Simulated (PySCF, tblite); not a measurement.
# SeN₂F₂, a complex of two parts: NMR shifts, interaction energy, infrared bands, spin-spin couplings and core binding energies, part 3 of 4

tblite 0.8.0 and PySCF 2.14.0. Atoms count from 0, parts from 1.

## (7) Counterpoise and decomposition: PBE0-D3(BJ)/def2-TZVPD

Job settings and geometry (Å):

```
{"job": {"kind": "inter", "xc": "PBE0", "basis": "def2-TZVPD", "disp": "d3bj"}, "charge": 0, "multiplicity": 1, "parts": [{"atoms": "0-2", "charge": 0, "multiplicity": 1}, {"atoms": "3-4", "charge": 0, "multiplicity": 1}]}
F     -1.301647    -0.009283    -0.193985
Se     0.122145     0.827365     0.398204
F      1.217165    -0.537393     0.274142
N     -0.050158    -0.783742    -3.235679
N      0.782614    -0.086363    -3.075024
```

Level: PBE0-D3(BJ)/def2-TZVPD interaction energy, counterpoise and uncorrected, gas phase.

Output:

```text
part 1, own basis, geometry of the cluster
coarse grid: 17936 points
cycle   1  E = -2600.7228881166  dE = -6.121e-01  |g| = 7.968e-01  |ddm| = 1.623e+00
cycle   2  E = -2600.4441732079  dE =  2.787e-01  |g| = 1.544e+00  |ddm| = 1.105e+00
cycle   3  E = -2600.8188650903  dE = -3.747e-01  |g| = 1.042e-01  |ddm| = 7.206e-01
cycle   4  E = -2600.8201936338  dE = -1.329e-03  |g| = 3.154e-02  |ddm| = 7.150e-02
cycle   5  E = -2600.8203049614  dE = -1.113e-04  |g| = 2.939e-03  |ddm| = 1.404e-02
cycle   6  E = -2600.8203065605  dE = -1.599e-06  |g| = 5.810e-04  |ddm| = 1.934e-03
final grid: 36288 points
cycle   7  E = -2600.8203862309  dE = -1.770e-07  |g| = 7.848e-04  |ddm| = 1.056e-03
cycle   8  E = -2600.8203859964  dE =  2.345e-07  |g| = 1.444e-03  |ddm| = 1.014e-03
cycle   9  E = -2600.8203863258  dE = -3.294e-07  |g| = 1.096e-04  |ddm| = 6.680e-04
cycle  10  E = -2600.8203863277  dE = -1.919e-09  |g| = 1.448e-05  |ddm| = 7.249e-05
cycle  11  E = -2600.8203863277  dE = -3.001e-11  |g| = 1.074e-05  |ddm| = 1.124e-05
converged SCF energy = -2600.8203863277

part 2, own basis, geometry of the cluster
coarse grid: 2128 points
cycle   1  E = -109.4494444971  dE =  1.287e-01  |g| = 1.035e-01  |ddm| = 1.273e+00
cycle   2  E = -109.4508888052  dE = -1.444e-03  |g| = 4.781e-02  |ddm| = 1.017e-01
cycle   3  E = -109.4513200129  dE = -4.312e-04  |g| = 9.078e-03  |ddm| = 3.550e-02
cycle   4  E = -109.4513365041  dE = -1.649e-05  |g| = 5.144e-04  |ddm| = 5.377e-03
cycle   5  E = -109.4513365516  dE = -4.748e-08  |g| = 7.825e-05  |ddm| = 4.406e-04
final grid: 21984 points
cycle   6  E = -109.4465897909  dE = -6.241e-06  |g| = 2.462e-03  |ddm| = 4.629e-02
cycle   7  E = -109.4465904068  dE = -6.159e-07  |g| = 1.539e-03  |ddm| = 2.504e-03
cycle   8  E = -109.4465908782  dE = -4.714e-07  |g| = 4.622e-05  |ddm| = 9.521e-04
cycle   9  E = -109.4465908786  dE = -4.159e-10  |g| = 5.036e-06  |ddm| = 4.846e-05
converged SCF energy = -109.4465908786

part 1, own basis, relaxed alone
coarse grid: 17936 points
cycle   1  E = -2600.7232740584  dE = -6.115e-01  |g| = 7.962e-01  |ddm| = 1.624e+00
cycle   2  E = -2600.4461398167  dE =  2.771e-01  |g| = 1.541e+00  |ddm| = 1.103e+00
cycle   3  E = -2600.8190231192  dE = -3.729e-01  |g| = 1.041e-01  |ddm| = 7.190e-01
cycle   4  E = -2600.8203509188  dE = -1.328e-03  |g| = 3.141e-02  |ddm| = 7.141e-02
cycle   5  E = -2600.8204613204  dE = -1.104e-04  |g| = 2.956e-03  |ddm| = 1.400e-02
cycle   6  E = -2600.8204628777  dE = -1.557e-06  |g| = 8.087e-04  |ddm| = 1.959e-03
final grid: 36288 points
cycle   7  E = -2600.8204146127  dE = -5.551e-08  |g| = 1.343e-03  |ddm| = 1.409e-03
cycle   8  E = -2600.8204137929  dE =  8.198e-07  |g| = 2.637e-03  |ddm| = 1.786e-03
cycle   9  E = -2600.8204149001  dE = -1.107e-06  |g| = 9.193e-05  |ddm| = 1.183e-03
cycle  10  E = -2600.8204149015  dE = -1.391e-09  |g| = 1.419e-05  |ddm| = 6.922e-05
cycle  11  E = -2600.8204149015  dE = -7.276e-12  |g| = 1.037e-05  |ddm| = 1.086e-05
converged SCF energy = -2600.8204149015

part 2, own basis, relaxed alone
coarse grid: 2128 points
cycle   1  E = -109.4495322668  dE =  1.300e-01  |g| = 1.031e-01  |ddm| = 1.274e+00
cycle   2  E = -109.4509669100  dE = -1.435e-03  |g| = 4.739e-02  |ddm| = 1.016e-01
cycle   3  E = -109.4513899695  dE = -4.231e-04  |g| = 9.132e-03  |ddm| = 3.530e-02
cycle   4  E = -109.4514066452  dE = -1.668e-05  |g| = 5.128e-04  |ddm| = 5.399e-03
cycle   5  E = -109.4514066925  dE = -4.723e-08  |g| = 7.832e-05  |ddm| = 4.393e-04
final grid: 21984 points
cycle   6  E = -109.4466154691  dE = -6.431e-06  |g| = 2.494e-03  |ddm| = 5.287e-02
cycle   7  E = -109.4466161033  dE = -6.342e-07  |g| = 1.564e-03  |ddm| = 2.599e-03
cycle   8  E = -109.4466165895  dE = -4.862e-07  |g| = 4.530e-05  |ddm| = 9.672e-04
cycle   9  E = -109.4466165899  dE = -4.021e-10  |g| = 4.962e-06  |ddm| = 5.002e-05
converged SCF energy = -109.4466165899

cluster
final grid: 58272 points
cycle   1  E = -2710.2671275702  dE = -4.507e-04  |g| = 7.634e-03  |ddm| = 2.374e-01
cycle   2  E = -2710.2670944393  dE =  3.313e-05  |g| = 1.610e-02  |ddm| = 1.464e-02
cycle   3  E = -2710.2671426462  dE = -4.821e-05  |g| = 1.739e-03  |ddm| = 7.042e-03
cycle   4  E = -2710.2671432463  dE = -6.002e-07  |g| = 3.133e-04  |ddm| = 1.237e-03
cycle   5  E = -2710.2671432561  dE = -9.748e-09  |g| = 3.028e-04  |ddm| = 4.022e-04
cycle   6  E = -2710.2671432703  dE = -1.429e-08  |g| = 4.029e-05  |ddm| = 1.555e-04
cycle   7  E = -2710.2671432706  dE = -2.437e-10  |g| = 1.006e-05  |ddm| = 2.425e-05
converged SCF energy = -2710.2671432706

part 1 in the basis of the cluster
final grid: 58272 points
cycle   1  E = -2600.8204728117  dE = -8.721e-05  |g| = 4.624e-04  |ddm| = 1.968e-01
cycle   2  E = -2600.8204728912  dE = -7.953e-08  |g| = 1.586e-04  |ddm| = 4.465e-03
cycle   3  E = -2600.8204728920  dE = -8.185e-10  |g| = 1.054e-04  |ddm| = 1.735e-04
cycle   4  E = -2600.8204728929  dE = -8.922e-10  |g| = 4.954e-05  |ddm| = 7.256e-05
cycle   5  E = -2600.8204728933  dE = -3.938e-10  |g| = 2.557e-06  |ddm| = 2.297e-05
converged SCF energy = -2600.8204728933

part 2 in the basis of the cluster
final grid: 58272 points
cycle   1  E = -109.4466349956  dE = -4.316e-05  |g| = 4.686e-04  |ddm| = 7.156e-02
cycle   2  E = -109.4466351335  dE = -1.379e-07  |g| = 1.379e-04  |ddm| = 2.830e-03
cycle   3  E = -109.4466351372  dE = -3.693e-09  |g| = 6.208e-05  |ddm| = 2.088e-04
cycle   4  E = -109.4466351379  dE = -7.108e-10  |g| = 1.977e-05  |ddm| = 4.762e-05
converged SCF energy = -109.4466351379

Interaction energy (kcal/mol)
  counterpoise       -0.793
  uncorrected        -0.875
  dispersion part    -0.771
  deformation         0.034
  binding            -0.759

Decomposition of the uncorrected value (kcal/mol)
  electrostatic      -0.390
  Pauli               0.579
  orbital            -0.293
  dispersion         -0.771

Charge of each part in the cluster: 0.001 -0.001
```

Wall time 12 s (1 thread of AMD EPYC 9R45, shared host); peak memory 0.73 GiB.

In short: -0.79 kcal/mol with counterpoise, basis-set superposition error 0.08.

## (8) Harmonic vibrations: PBE0-D3(BJ)/def2-SVPD

Job settings and geometry (Å):

```
{"job": {"kind": "irdft", "xc": "PBE0", "basis": "def2-SVPD", "disp": "d3bj", "grid": 2}, "charge": 0, "multiplicity": 1, "parts": [{"atoms": "0-2", "charge": 0, "multiplicity": 1}, {"atoms": "3-4", "charge": 0, "multiplicity": 1}]}
F     -1.301647    -0.009283    -0.193985
Se     0.122145     0.827365     0.398204
F      1.217165    -0.537393     0.274142
N     -0.050158    -0.783742    -3.235679
N      0.782614    -0.086363    -3.075024
```

Level: PBE0-D3(BJ)/def2-SVPD harmonic vibrations by differences of gradients, gas phase.

Output:

```text
coarse grid: 28176 points
cycle   1  E = -2709.5324694097  dE = -5.265e-01  |g| = 6.495e-01  |ddm| = 2.714e+00
cycle   2  E = -2709.3343804739  dE =  1.981e-01  |g| = 1.256e+00  |ddm| = 1.317e+00
cycle   3  E = -2709.6098171726  dE = -2.754e-01  |g| = 7.216e-02  |ddm| = 8.422e-01
cycle   4  E = -2709.6105985043  dE = -7.813e-04  |g| = 2.985e-02  |ddm| = 8.509e-02
cycle   5  E = -2709.6106385469  dE = -4.004e-05  |g| = 2.347e-02  |ddm| = 2.903e-02
cycle   6  E = -2709.6107449369  dE = -1.064e-04  |g| = 2.734e-03  |ddm| = 1.520e-02
cycle   7  E = -2709.6107461153  dE = -1.178e-06  |g| = 2.712e-04  |ddm| = 1.803e-03
final grid: 58272 points
cycle   8  E = -2709.6107086620  dE = -3.146e-08  |g| = 3.316e-04  |ddm| = 8.652e-04
cycle   9  E = -2709.6107086204  dE =  4.160e-08  |g| = 5.860e-04  |ddm| = 5.845e-04
cycle  10  E = -2709.6107086806  dE = -6.021e-08  |g| = 5.534e-05  |ddm| = 3.890e-04
cycle  11  E = -2709.6107086810  dE = -3.906e-10  |g| = 1.882e-05  |ddm| = 4.328e-05
converged SCF energy = -2709.6107086810

mode    cm-1     km/mol
  1     -19.5      0.35
  2      30.9      0.14
  3      44.6      1.33
  4      48.6      2.26
  5      54.9      1.57
  6     254.1      4.96
  7     674.1     89.86
  8     703.4     51.27
  9    2517.7      0.04
```

It took 2.2 min on 1 thread of AMD EPYC 9R45, shared host; peak memory 0.73 GiB.

The strongest bands and the atoms that carry them:

```
cm⁻¹  km/mol                               atoms
  45     1.3                   N3 57 %, Se1 25 %
  49     2.3  N4 37 %, F0 34 %, F2 17 %, N3 11 %
  55     1.6          N4 55 %, N3 22 %, Se1 10 %
 254     5.0          F0 43 %, F2 43 %, Se1 14 %
 674    89.9          F2 40 %, F0 39 %, Se1 21 %
 703    51.3          F0 41 %, F2 41 %, Se1 19 %
```

Strongest bands of the parts alone (cm⁻¹, km/mol): part 1: 256 (5), 676 (97), 704 (53); part 2: 2525 (0).

On forming the cluster at 298.15 K and 1 atm (harmonic, kcal/mol): zero-point energy +0.24, all enthalpy terms beyond the electronic energy +0.29, −TΔS +7.42. 1 imaginary mode is left out of these sums, so they are rough.

## (9) J couplings: B3LYP/pcSseg-1+pcJ-1

Job settings and geometry (Å):

```
{"job": {"kind": "j", "xc": "B3LYP", "basis": "pcJ-1"}, "charge": 0, "multiplicity": 1, "parts": [{"atoms": "0-2", "charge": 0, "multiplicity": 1}, {"atoms": "3-4", "charge": 0, "multiplicity": 1}]}
F     -1.301647    -0.009283    -0.193985
Se     0.122145     0.827365     0.398204
F      1.217165    -0.537393     0.274142
N     -0.050158    -0.783742    -3.235679
N      0.782614    -0.086363    -3.075024
```

With the program's defaults for keys left out, this is: B3LYP/pcJ-1 Se:pcSseg-1 indirect spin-spin coupling, non-relativistic, gas phase.

Output:

```text
coarse grid: 28176 points
cycle   1  E = -2710.3821356797  dE = -5.873e-01  |g| = 1.096e+00  |ddm| = 2.408e+00
cycle   2  E = -2710.0027241335  dE =  3.794e-01  |g| = 1.837e+00  |ddm| = 1.476e+00
cycle   3  E = -2710.4918584497  dE = -4.891e-01  |g| = 2.780e-01  |ddm| = 1.096e+00
cycle   4  E = -2710.5035236597  dE = -1.167e-02  |g| = 7.593e-02  |ddm| = 1.684e-01
cycle   5  E = -2710.5037549702  dE = -2.313e-04  |g| = 4.850e-02  |ddm| = 4.965e-02
cycle   6  E = -2710.5041800943  dE = -4.251e-04  |g| = 7.793e-03  |ddm| = 2.245e-02
cycle   7  E = -2710.5041898009  dE = -9.707e-06  |g| = 9.613e-04  |ddm| = 5.710e-03
final grid: 58272 points
cycle   8  E = -2710.5041060517  dE =  6.156e-08  |g| = 1.341e-03  |ddm| = 1.476e-03
cycle   9  E = -2710.5041052372  dE =  8.145e-07  |g| = 2.643e-03  |ddm| = 2.032e-03
cycle  10  E = -2710.5041063218  dE = -1.085e-06  |g| = 2.668e-04  |ddm| = 1.360e-03
cycle  11  E = -2710.5041063309  dE = -9.109e-09  |g| = 1.242e-04  |ddm| = 1.676e-04
cycle  12  E = -2710.5041063337  dE = -2.796e-09  |g| = 7.660e-06  |ddm| = 5.480e-05
cycle  13  E = -2710.5041063337  dE = -2.274e-12  |g| = 2.565e-06  |ddm| = 4.879e-06
converged SCF energy = -2710.5041063337

Indirect spin-spin couplings (Hz)
  i      j    bonds     total        FC       PSO       DSO        SD
  0 F    2 F    2   1361.573     3.910   922.075    -0.998   436.586
  0 F    3 N   99     -0.740    -0.805     0.168    -0.109     0.005
  2 F    4 N   99     -0.612    -0.647     0.135    -0.101     0.001
  3 N    4 N    1     -1.401    -0.557    -4.384    -0.028     3.568

== part 1 alone, relaxed ==
coarse grid: 17936 points
cycle   1  E = -2600.8576875147  dE = -7.224e-01  |g| = 1.092e+00  |ddm| = 1.926e+00
cycle   2  E = -2600.4781272169  dE =  3.796e-01  |g| = 1.835e+00  |ddm| = 1.470e+00
cycle   3  E = -2600.9668933551  dE = -4.888e-01  |g| = 2.703e-01  |ddm| = 1.092e+00
cycle   4  E = -2600.9780985338  dE = -1.121e-02  |g| = 6.517e-02  |ddm| = 1.617e-01
cycle   5  E = -2600.9784700807  dE = -3.715e-04  |g| = 7.639e-03  |ddm| = 3.622e-02
cycle   6  E = -2600.9784783560  dE = -8.275e-06  |g| = 1.266e-03  |ddm| = 7.783e-03
final grid: 36288 points
cycle   7  E = -2600.9785289316  dE =  2.815e-07  |g| = 2.070e-03  |ddm| = 2.177e-03
cycle   8  E = -2600.9785269371  dE =  1.995e-06  |g| = 4.158e-03  |ddm| = 3.200e-03
cycle   9  E = -2600.9785296020  dE = -2.665e-06  |g| = 1.999e-04  |ddm| = 2.108e-03
cycle  10  E = -2600.9785296087  dE = -6.667e-09  |g| = 4.274e-05  |ddm| = 1.687e-04
cycle  11  E = -2600.9785296089  dE = -2.028e-10  |g| = 8.925e-06  |ddm| = 2.374e-05
converged SCF energy = -2600.9785296089

Indirect spin-spin couplings (Hz)
  i      j    bonds     total        FC       PSO       DSO        SD
  0 F    2 F    2   1377.387     5.145   933.497    -1.163   439.908

== part 2 alone, relaxed ==
coarse grid: 2128 points
cycle   1  E = -109.5107620481  dE =  1.321e-01  |g| = 1.018e-01  |ddm| = 1.442e+00
cycle   2  E = -109.5117733522  dE = -1.011e-03  |g| = 4.543e-02  |ddm| = 1.107e-01
cycle   3  E = -109.5121389319  dE = -3.656e-04  |g| = 8.800e-03  |ddm| = 3.782e-02
cycle   4  E = -109.5121543429  dE = -1.541e-05  |g| = 1.010e-03  |ddm| = 7.016e-03
cycle   5  E = -109.5121544913  dE = -1.484e-07  |g| = 3.193e-05  |ddm| = 6.658e-04
final grid: 21984 points
cycle   6  E = -109.5250677152  dE = -1.330e-05  |g| = 1.377e-03  |ddm| = 2.880e-03
cycle   7  E = -109.5250678763  dE = -1.611e-07  |g| = 7.896e-04  |ddm| = 1.462e-03
cycle   8  E = -109.5250680021  dE = -1.258e-07  |g| = 1.018e-04  |ddm| = 6.584e-04
cycle   9  E = -109.5250680037  dE = -1.683e-09  |g| = 2.059e-06  |ddm| = 6.325e-05
cycle  10  E = -109.5250680037  dE = -1.108e-12  |g| = 4.345e-07  |ddm| = 2.011e-06
converged SCF energy = -109.5250680037

Indirect spin-spin couplings (Hz)
  i      j    bonds     total        FC       PSO       DSO        SD
  0 N    1 N    1     -1.592    -0.697    -4.410    -0.035     3.550
```

Run time: 9.3 s. Hardware: 1 thread of AMD EPYC 9R45, shared host; peak memory 0.94 GiB.

Couplings of 1 Hz or more, nine at most for each number of bonds (isotopes 19F, 15N):

```
 pair  bonds  J (Hz)  Fermi contact (Hz)
N3–N4      1    -1.4                -0.6
F0–F2      2  1361.6                 3.9
```

The response was solved for the nuclei of F, N alone, so couplings that need other nuclei can be missing.

Quadrupole couplings from the field gradients of the same density:

```
atom  isotope  eQq/h (MHz)     η
  N3      14N       -5.769  0.00
  N4      14N       -5.721  0.00
```

Against the parts alone, each relaxed by itself:

```
 pair  alone (Hz)  in the cluster  change (Hz)
F0–F2      1377.4          1361.6        -15.8
N3–N4        -1.6            -1.4         +0.2
```

[end of part 3 of 4]
